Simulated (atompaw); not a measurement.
# Pseudopotential generation for tantalum: PAW (atompaw), PBE

Aim: build the potential from the settings below, then test how well it stands in for the atom: scattering, ghost states and the plane-wave cutoff that it needs.

Method: atompaw 4.2.0.5, PBE, scalar-relativistic.

### 1 Settings

Typed settings, in words:

| Property | Result |
| --- | --- |
| element | tantalum (Ta, Z = 73) |
| type | PAW |
| frozen core | [Xe] 4f14 |
| valence charge | 5 |
| reference configuration | 5d3 6s1.5 6p0 (charge +0.5) |
| partial waves | 6s (bound): rc 3.12 bohr; 6s channel at -0.25 Ry: rc 3.12 bohr; 6p (bound, empty): rc 3.12 bohr; 6p channel at 0.4 Ry: rc 3.12 bohr; 5d (bound): rc 2.70 bohr; 5d channel at -0.15 Ry: rc 3.12 bohr |
| local potential | bessel scheme, radius 2.34 bohr |
| core correction | smooth core density matched at 2.86 bohr |
| augmentation charge | sinc compensation charge, radius 3.02 bohr; PAW radius 3.12 bohr; waves and projectors: custom rrkj vanderbiltortho |

An earlier all-electron run gives the scale for the radii.

All-electron outer shells of the reference configuration (PBE, scalar-relativistic, ld1.x):

| shell | level (eV) | outermost node (bohr) | outermost maximum (bohr) |
| --- | --- | --- | --- |
| 5p | -42.85 | 0.58 | 1.13 |
| 4f | -28.14 | – | 0.44 |
| 6s | -8.44 | 1.32 | 2.71 |
| 5d | -6.91 | 0.65 | 1.58 |
| 6p | -3.89 | 1.59 | 3.66 |

### 2 Generation

Contents of Ta.input:

```
Ta 73
GGA-PBE scalarrelativistic loggrid 2001 logderivrange -3 5 201
6 6 5 4 0 0
6 0 1.5
6 1 0
5 2 3
0 0 0
c
c
c
c
c
v
c
c
c
c
v
c
c
v
c
2
3.12 3.02 2.34 2.86
y
-0.25
n
y
0.4
n
y
-0.15
n
custom rrkj vanderbiltortho sinc
bessel
3.12
3.12
3.12
3.12
2.70
3.12
PWSCFOUT
UPFDX 0.0125d0 UPFXMIN -7.d0 UPFZMESH 73.d0
END
```

On the command line:

```sh
$ atompaw < Ta.input > Ta.log
```

Output in the file Ta (summary file):

```text
 Completed calculations for Ta (AE)

 Exchange-correlation type: GGA, Perdew-Burke-Ernzerhof

 Radial integration grid is logarithmic 
 r0 =   9.3554737E-05 h =   6.8294958E-03   n =      2001 rmax =   8.0000000E+01

 Scalar relativistic calculation

 AEatom converged in  51 iterations
   nz     =  73.00
   delta  =       2.418152165522E-15

 All Electron Orbital energies:         
  n  l      occupancy      energy
  1  0      2.0000000E+00 -4.9520156E+03
  2  0      2.0000000E+00 -8.5100796E+02
  3  0      2.0000000E+00 -1.9514703E+02
  4  0      2.0000000E+00 -3.9989078E+01
  5  0      2.0000000E+00 -5.6186099E+00
  6  0      1.5000000E+00 -6.2038490E-01
  2  1      6.0000000E+00 -7.4572949E+02
  3  1      6.0000000E+00 -1.6383938E+02
  4  1      6.0000000E+00 -2.9721109E+01
  5  1      6.0000000E+00 -3.1497713E+00
  6  1      0.0000000E+00 -2.8612434E-01
  3  2      1.0000000E+01 -1.2733377E+02
  4  2      1.0000000E+01 -1.6583857E+01
  5  2      3.0000000E+00 -5.0767858E-01
  4  3      1.4000000E+01 -2.0685926E+00

 Total energy
   Total                    :   -31208.86437793356527

 ---
 Completed calculations for Ta (SC)

 Exchange-correlation type: GGA, Perdew-Burke-Ernzerhof

 Radial integration grid is logarithmic 
 r0 =   9.3554737E-05 h =   6.8294958E-03   n =      2001 rmax =   8.0000000E+01

 Scalar relativistic calculation

 SCatom converged in   3 iterations
   nz     =  73.00
   delta  =       9.700352117113E-17

 Valence Electron Orbital energies:         
  n  l      occupancy      energy
   6  0      1.5000000E+00 -6.2038490E-01
   6  1      0.0000000E+00 -2.8612434E-01
   5  2      3.0000000E+00 -5.0767858E-01

 Total energy
   Total                    :   -31208.86437792488869
   Valence                  :     -635.17857957516685

 PAW parameters: 
       lmax =            2
         rc =    3.1204814541591848     
        irc =         1526
   rc_shape =    3.0363875062737109     
    rc_vloc =    2.3423120968159883     
    rc_core =    2.8749370880287981     
   Vloc: truncated form - Vps(r)=A.sin(qr)/r for r<rc
   Projector type: RRKJ pseudization + Vanderbilt ortho.
   Sinc^2 compensation charge shape zeroed at   3.0364E+00

 Number of basis functions     6
 No.   n  nodes  l      Energy         Cp coeff         Occ
  1    6    5    0   -0.6203849E+00  0.2989499E+03  0.1500000E+01
  2  999    6    0   -0.2500000E+00  0.4655463E+02  0.0000000E+00
  3    6    4    1   -0.2861243E+00  0.4199656E+03  0.0000000E+00
  4  999    5    1    0.4000000E+00  0.3943663E+02  0.0000000E+00
  5    5    2    2   -0.5076786E+00  0.8978346E+02  0.3000000E+01
  6  999    3    2   -0.1500000E+00  0.2558871E+00  0.0000000E+00

 Eigenvalues of overlap operator (in the basis of projectors):
    1        7.75007178E-03
    2        1.15281657E-01
    3        4.66793236E-01
    4        2.54494730E+02
    5        3.31509204E+02
    6        4.75915167E+02

 Orbital leakage outside PAW augmentation regions
   orb  is_core?  %out_of_sphere
   1 0    T           0.00
   2 0    T           0.00
   3 0    T           0.00
   4 0    T           0.00
   5 0    T           0.02
   6 0    F          46.94
   2 1    T           0.00
   3 1    T           0.00
   4 1    T           0.00
   5 1    T           0.24
   6 1    F          78.47
   3 2    T           0.00
   4 2    T           0.00
   5 2    F          15.46
   4 3    T           0.02

 Summary of PAW energies
   Total valence energy     :   -635.17970686788817
   Smooth energy            :      5.74364857851763
   One center               :   -640.92335544640582
   Smooth kinetic           :      5.36359259384891
   Vloc energy              :      0.24108473526163
   Smooth exch-corr         :     -2.63208891225352
   One-center xc            :   -627.36941832668981
```

Wall time 35 s (1 thread of Intel Xeon Platinum 8488C, shared host).

All-electron and pseudo partial waves u(r) = r·R(r), from the program's wave files:

```
r (bohr)    6s AE   6s PS    5d AE   5d PS
   0.120  -0.0958  0.0483   0.2014  0.0007
   0.240   0.0259  0.0963  -0.0726  0.0057
   0.360   0.1886  0.1437  -0.2952  0.0185
   0.480   0.0782  0.1903  -0.2581  0.0422
   0.600  -0.1124  0.2358  -0.0837  0.0781
   0.720  -0.2508  0.2799   0.1209  0.1265
   0.840  -0.3041  0.3224   0.3054  0.1859
   0.960  -0.2835  0.3631   0.4531  0.2537
   1.080  -0.2123  0.4017   0.5624  0.3263
   1.200  -0.1124  0.4379   0.6375  0.3994
   1.320  -0.0004  0.4718   0.6846  0.4686
   1.440   0.1118  0.5030   0.7096  0.5298
   1.560   0.2173  0.5314   0.7179  0.5797
   1.680   0.3119  0.5569   0.7140  0.6162
   1.800   0.3938  0.5794   0.7012  0.6382
   1.920   0.4624  0.5989   0.6823  0.6461
   2.040   0.5182  0.6151   0.6592  0.6415
   2.160   0.5620  0.6281   0.6335  0.6267
   2.280   0.5949  0.6379   0.6061  0.6046
   2.400   0.6181  0.6444   0.5780  0.5781
   2.520   0.6329  0.6476   0.5496  0.5498
   2.640   0.6402  0.6475   0.5214  0.5214
   2.760   0.6411  0.6441   0.4936  0.4936
   2.880   0.6367  0.6375   0.4664  0.4664
   3.000   0.6276  0.6277   0.4400  0.4400
   3.120   0.6149  0.6149   0.4144  0.4144
```

### 3 Logarithmic derivatives

Taken from the files of the generation run. The phase is arctan(r·u′/u) with u = r·R, unwrapped, with energies in Ry. A pole is an energy at which the radial function vanishes at the test radius. The pseudo phase is shifted by a multiple of π to meet the all-electron one at the reference energy. Levels narrower than the energy grid can be missing from the poles. The last column is the largest difference on the grid between −1 and +1 Ry.

| channel | radius (bohr) | reference (Ry) | poles AE | poles PS | window around the reference with phases within 0.05 rad (Ry) | largest difference near zero (rad) |
| --- | --- | --- | --- | --- | --- | --- |
| s | 3.12 | -0.62 | 0.69 | 0.69, 2.63 | below 2.0 | 0.001 |
| p | 3.12 | -0.29 | 1.90 | 1.74, 3.01 | -3.0 to 2.0 | 0.001 |
| d | 3.12 | -0.51 | -0.18, 4.08 | -0.18, 4.48 | below 1.5 | 0.002 |

Phases (rad) along the scan:

```
E (Ry)    d AE    d PS    p AE    p PS
 -3.00   1.373   1.373   1.419   1.366
 -2.52   1.351   1.351   1.355   1.343
 -2.04   1.318   1.318   1.315   1.309
 -1.56   1.260   1.261   1.260   1.257
 -1.08   1.113   1.113   1.164   1.163
 -0.60  -0.418  -0.418   0.943   0.942
 -0.12  -1.609  -1.609   0.165   0.165
  0.36  -1.788  -1.788  -0.999  -0.999
  0.84  -1.967  -1.964  -1.350  -1.351
  1.32  -2.407  -2.385  -1.484  -1.489
  1.80  -3.718  -3.640  -1.558  -1.582
  2.28  -4.347  -4.310  -1.613  -1.922
  2.76  -4.535  -4.509  -1.663  -4.664
  3.24  -4.624  -4.600  -1.721  -4.739
  3.72  -4.680  -4.655  -1.805  -4.782
  4.20  -4.723  -4.694  -1.972  -4.822
  4.68  -4.760  -4.725  -2.535  -4.868
```

### 4 Plane-wave convergence, by spherical Bessel functions

This step uses the generator's waves and projectors in a separate script. Basis: spherical Bessel functions vanishing at 20 bohr, q² up to the cutoff; potential fixed at the reference.

All-electron valence levels (Ry): 6s -0.6204, 6p -0.2861, 5d -0.5077. The lowest levels of each channel (Ry) by cutoff; the last column sums, over occupied levels, occupation times the distance from the level at 400 Ry. A positive value at high cutoff is not a bound level.

```
cutoff (Ry)     s #1     p #1     d #1    f #1  Σ f·Δε (mRy)
          8  -0.6204  -0.2861  -0.4521  0.0273         166.7
         10  -0.6204  -0.2861  -0.4949  0.0273          38.5
         12  -0.6204  -0.2861  -0.5057  0.0273           6.0
         15  -0.6204  -0.2861  -0.5073  0.0273           1.0
         18  -0.6204  -0.2861  -0.5074  0.0273           0.7
         21  -0.6204  -0.2861  -0.5076  0.0273           0.4
         25  -0.6204  -0.2861  -0.5077  0.0273           0.1
        400  -0.6204  -0.2861  -0.5077  0.0273           0.0
```

The sum stays within 10 mRy from 12 Ry and within 1 mRy from 18 Ry. The sum leaves out empty levels, which can need more. Ghost test: no level below the all-electron spectrum of its channel (s, p, d, f tested).

### 5 Outcome

| quantity | value |
| --- | --- |
| cutoffs for 10 and 1 mRy, occupied levels | 12 Ry and 18 Ry |
| bound ghosts | none found |
| largest phase difference near zero energy, channels read | 0.002 rad |
| lowest eigenvalue of the overlap (Bessel basis) | 0.364 (s) |
| share of valence orbitals outside the PAW sphere | 6s 47 %, 6p 78 %, 5d 15 % |
| UPF file | written |

By its cutoff, 12 Ry for the looser tolerance, it is soft on the atom at that tolerance. The slowest occupied level is 5d: taken alone it needs 15 Ry to come within 1 mRy, against 6 Ry or less for 6s. No bound ghost shows below the valence levels. Near zero energy the phases of the channels with partial waves agree within 0.002 rad. All of this concerns the isolated atom, not yet a solid.
